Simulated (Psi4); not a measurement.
**InNH3Cl (SMILES [NH2][InH][Cl]) at wB97X-V/def2-SVPD (core potential)**

Aim: the vertical ionisation energy of InNH3Cl at wB97X-V/def2-SVPD (core potential), from 2 runs. 

The results are computed with Psi4 1.11.

10 further runs of the same task are left out: 8 that didn't finish, 2 set aside as unsound or not needed. Runs told in other sessions of the task aren't counted.

**1. The molecule**

The species is InNH3Cl (6 atoms), meant as a singlet with charge 0. As SMILES, `[NH2][InH][Cl]`. Geometry: relaxed at PBE0-D4/def2-TZVP.

Bond lengths: N1–In2 1.995 Å, In2–Cl3 2.339 Å, N1–H4 1.007 Å, N1–H5 1.008 Å, In2–H6 1.693 Å. Angles: N1–In2–Cl3 109.2°, N1–In2–H6 131.5°, Cl3–In2–H6 119.1°, In2–N1–H4 121.6°, In2–N1–H5 118.5°, H4–N1–H5 111.0°.

**2. A single-point energy at wB97X-V/def2-SVPD (core potential)**

Input file job.json:

```json
{
  "schema_name": "qcschema_input",
  "schema_version": 1,
  "molecule": {
    "schema_name": "qcschema_molecule",
    "schema_version": 2,
    "symbols": ["N", "In", "Cl", "H", "H", "H"],
    "geometry": [-1.92903243, 0.35545748, -0.95261094, 1.49685206, 0.2808133, 0.6196412, 1.87234064, -3.34670497, 3.11653632, -2.30433204, 1.43883747, -2.47213972, -2.94457125, -1.25572301, -0.99550772, 3.8881115, 2.40637725, 0.59677551],
    "molecular_charge": 0,
    "molecular_multiplicity": 1,
    "fix_symmetry": "c1",
    "fix_com": true,
    "fix_orientation": true
  },
  "driver": "energy",
  "model": {
    "method": "wb97x-v",
    "basis": "def2-SVPD"
  },
  "keywords": {
    "puream": true,
    "e_convergence": 1e-09,
    "d_convergence": 1e-08,
    "scf_type": "pk",
    "dft_radial_points": 99,
    "dft_spherical_points": 590
  }
}
```

Command:

```
$ psi4 --qcschema job.json -n 1 --memory 2200MB
```

stdout:

```text
[...]
    !!!  WARNING: ECP capability is in beta. Please check occupations closely.  !!!
[...]
  Running in c1 symmetry.
[...]
  Nuclear repulsion =  168.696243483527411
[...]
  Multiplicity = 1
[...]
  Nalpha       = 24
  Nbeta        = 24
[...]
    Number of basis functions: 103
[...]
   @RKS iter   1:  -706.38548408678491   -1.11887e+00   7.37347e-03 DIIS/ADIIS
[...]
   @RKS iter  12:  -706.65381811898897   -6.13909e-12   3.33058e-09 DIIS
[...]
    Orbital Energies [Eh]
    ---------------------
    Doubly Occupied:
       1A   -101.470935     2A    -14.414983     3A     -9.532624
       4A     -7.291643     5A     -7.286715     6A     -7.286010
       7A     -4.811289     8A     -3.226117     9A     -3.218747
      10A     -3.214378    11A     -0.972518    12A     -0.942159
      13A     -0.910139    14A     -0.909144    15A     -0.905669
      16A     -0.892638    17A     -0.872388    18A     -0.592537
      19A     -0.562386    20A     -0.462164    21A     -0.432527
      22A     -0.414727    23A     -0.401091    24A     -0.369414
[...]
  @RKS Final Energy:  -706.65381811898897
   => Energetics <=
    Nuclear Repulsion Energy =            168.6962434835274109
    One-Electron Energy =               -1382.6019190410199826
    Two-Electron Energy =                 545.2890816479277873
    DFT Exchange-Correlation Energy =     -38.2272672911441873
    Empirical Dispersion Energy =           0.0000000000000000
    VV10 Nonlocal Energy =                  0.1900430817199917
    Total Energy =                       -706.6538181189889656
[...]
 Multipole Moments:
 ------------------------------------------------------------------------------------
     Multipole            Electronic (a.u.)      Nuclear  (a.u.)        Total (a.u.)
 ------------------------------------------------------------------------------------
 L = 1.  Multiply by 2.5417464519 to convert [e a0] to [Debye]
 Dipole X            :        -48.4965025           48.3996653           -0.0968371
 Dipole Y            :         46.7631957          -45.9192111            0.8439846
 Dipole Z            :        -57.3941282           56.4544341           -0.9396941
 Magnitude           :                                                    1.2667724
[...]
```

The result, in JSON:

```text
{
 "driver": "energy",
 "model": {
  "method": "wb97x-v",
  "basis": "def2-SVPD"
 },
 "success": true,
 "return_result": -706.653818118989,
 "properties": {
  "calcinfo_nbasis": 103,
  "calcinfo_nmo": 103,
  "calcinfo_nalpha": 24,
  "calcinfo_nbeta": 24,
  "calcinfo_natom": 6,
  "nuclear_repulsion_energy": 168.6962434835274,
  "return_energy": -706.653818118989,
  "scf_one_electron_energy": -1382.60191904102,
  "scf_two_electron_energy": 545.2890816479278,
  "scf_vv10_energy": 0.1900430817199917,
  "scf_xc_energy": -38.22726729114419,
  "scf_dipole_moment": [-0.0968371373007173, 0.8439846128157598, -0.9396940888453784],
  "scf_total_energy": -706.653818118989,
  "scf_iterations": 12
 }
}
```


**3. The doublet cation at the same level**

Input file run.py:

```python
import numpy as np
from ase.calculators.psi4 import Psi4
from ase import Atoms

mol = Atoms(['N', 'In', 'Cl', 'H', 'H', 'H'], positions=[
    [-1.020800, 0.188100, -0.504100],
    [0.792100, 0.148600, 0.327900],
    [0.990800, -1.771000, 1.649200],
    [-1.219400, 0.761400, -1.308200],
    [-1.558200, -0.664500, -0.526800],
    [2.057500, 1.273400, 0.315800],
])
calc = Psi4(atoms=mol, method='wb97x-v', basis='def2-SVPD', memory='2200MB', num_threads=1, charge=1, multiplicity=2, label='psi4-calc', reference='uks')
calc.psi4.set_options({'puream': True, 'e_convergence': 1e-09, 'd_convergence': 1e-08, 'scf_type': 'pk', 'dft_radial_points': 99, 'dft_spherical_points': 590, 'maxiter': 100})
mol.calc = calc

print(f'energy: {mol.get_potential_energy():.6f} eV')
```

Command:

```
$ python run.py
```

psi4-calc.dat:

```text
[...]
    !!!  WARNING: ECP capability is in beta. Please check occupations closely.  !!!
[...]
  Running in c1 symmetry.
[...]
  Nuclear repulsion =  168.696243349093265
[...]
  Multiplicity = 2
[...]
  Nalpha       = 24
  Nbeta        = 23
[...]
    Number of basis functions: 103
[...]
   @UKS iter   1:  -705.99669831571737   -7.74697e-01   7.00732e-03 ADIIS/DIIS
[...]
   @UKS iter  44:  -706.29023151028082   -4.94538e-11   9.72415e-09 DIIS
[...]
   @S^2 Observed:                7.542954820E-01
[...]
    Orbital Energies [Eh]
    ---------------------
    Alpha Occupied:
       1A   -101.653710     2A    -14.784044     3A     -9.714149
       4A     -7.473896     5A     -7.468445     6A     -7.466931
       7A     -5.031140     8A     -3.445803     9A     -3.438806
      10A     -3.434107    11A     -1.317417    12A     -1.144743
      13A     -1.132631    14A     -1.130496    15A     -1.127433
      16A     -1.124119    17A     -1.068393    18A     -0.922625
      19A     -0.842886    20A     -0.768735    21A     -0.684241
      22A     -0.612995    23A     -0.585092    24A     -0.577475
    Alpha Virtual:
      25A     -0.177730    26A     -0.163294    27A     -0.112152
[...]
  @UKS Final Energy:  -706.29023151028082
   => Energetics <=
    Nuclear Repulsion Energy =            168.6962433490932654
    One-Electron Energy =               -1371.7162847417212106
    Two-Electron Energy =                 534.6376400967965310
    DFT Exchange-Correlation Energy =     -38.0954799765885070
    Empirical Dispersion Energy =           0.0000000000000000
    VV10 Nonlocal Energy =                  0.1876497621391006
    Total Energy =                       -706.2902315102808188
  UHF NO Occupations:
  HONO-2 :   22  A 1.9993518
  HONO-1 :   23  A 1.9991058
[...]
 Multipole Moments:
 ------------------------------------------------------------------------------------
     Multipole            Electronic (a.u.)      Nuclear  (a.u.)        Total (a.u.)
 ------------------------------------------------------------------------------------
 L = 1.  Multiply by 2.5417464519 to convert [e a0] to [Debye]
 Dipole X            :          9.6959978          -11.7325688           -2.0365710
 Dipole Y            :         24.9942433          -23.7233162            1.2709271
 Dipole Z            :        -11.3953166            9.3032015           -2.0921151
 Magnitude           :                                                    3.1843088
[...]
```

Standard output:

```text
energy: -19219.136135 eV
```

Hardware: 1 thread of Intel Xeon Platinum 8488C (Sapphire Rapids), shared host; peak memory 0.98 GiB.

**4. Summary of results**

Level: wB97X-V/def2-SVPD (core potential).

```
                                          quantity          value
                     singlet InNH3Cl: total energy  -706.65382 Eh
                    singlet InNH3Cl: dipole moment         3.22 D
                      singlet InNH3Cl: HOMO energy      -10.05 eV
                      singlet InNH3Cl: LUMO energy        0.49 eV
                    singlet InNH3Cl: HOMO–LUMO gap       10.54 eV
                      doublet cation: total energy  -706.29023 Eh
doublet cation: HOMO energy (highest over α and β)      -15.67 eV
 doublet cation: LUMO energy (lowest over α and β)       -9.84 eV
                              doublet cation: ⟨S²⟩          0.754
vertical ionisation energy (to the doublet cation)       9.894 eV
```

In words: The vertical ionisation energy comes to 9.89 eV (228 kcal/mol). The negative HOMO energy of the first species, 10.05 eV, lies 0.16 eV above that difference.
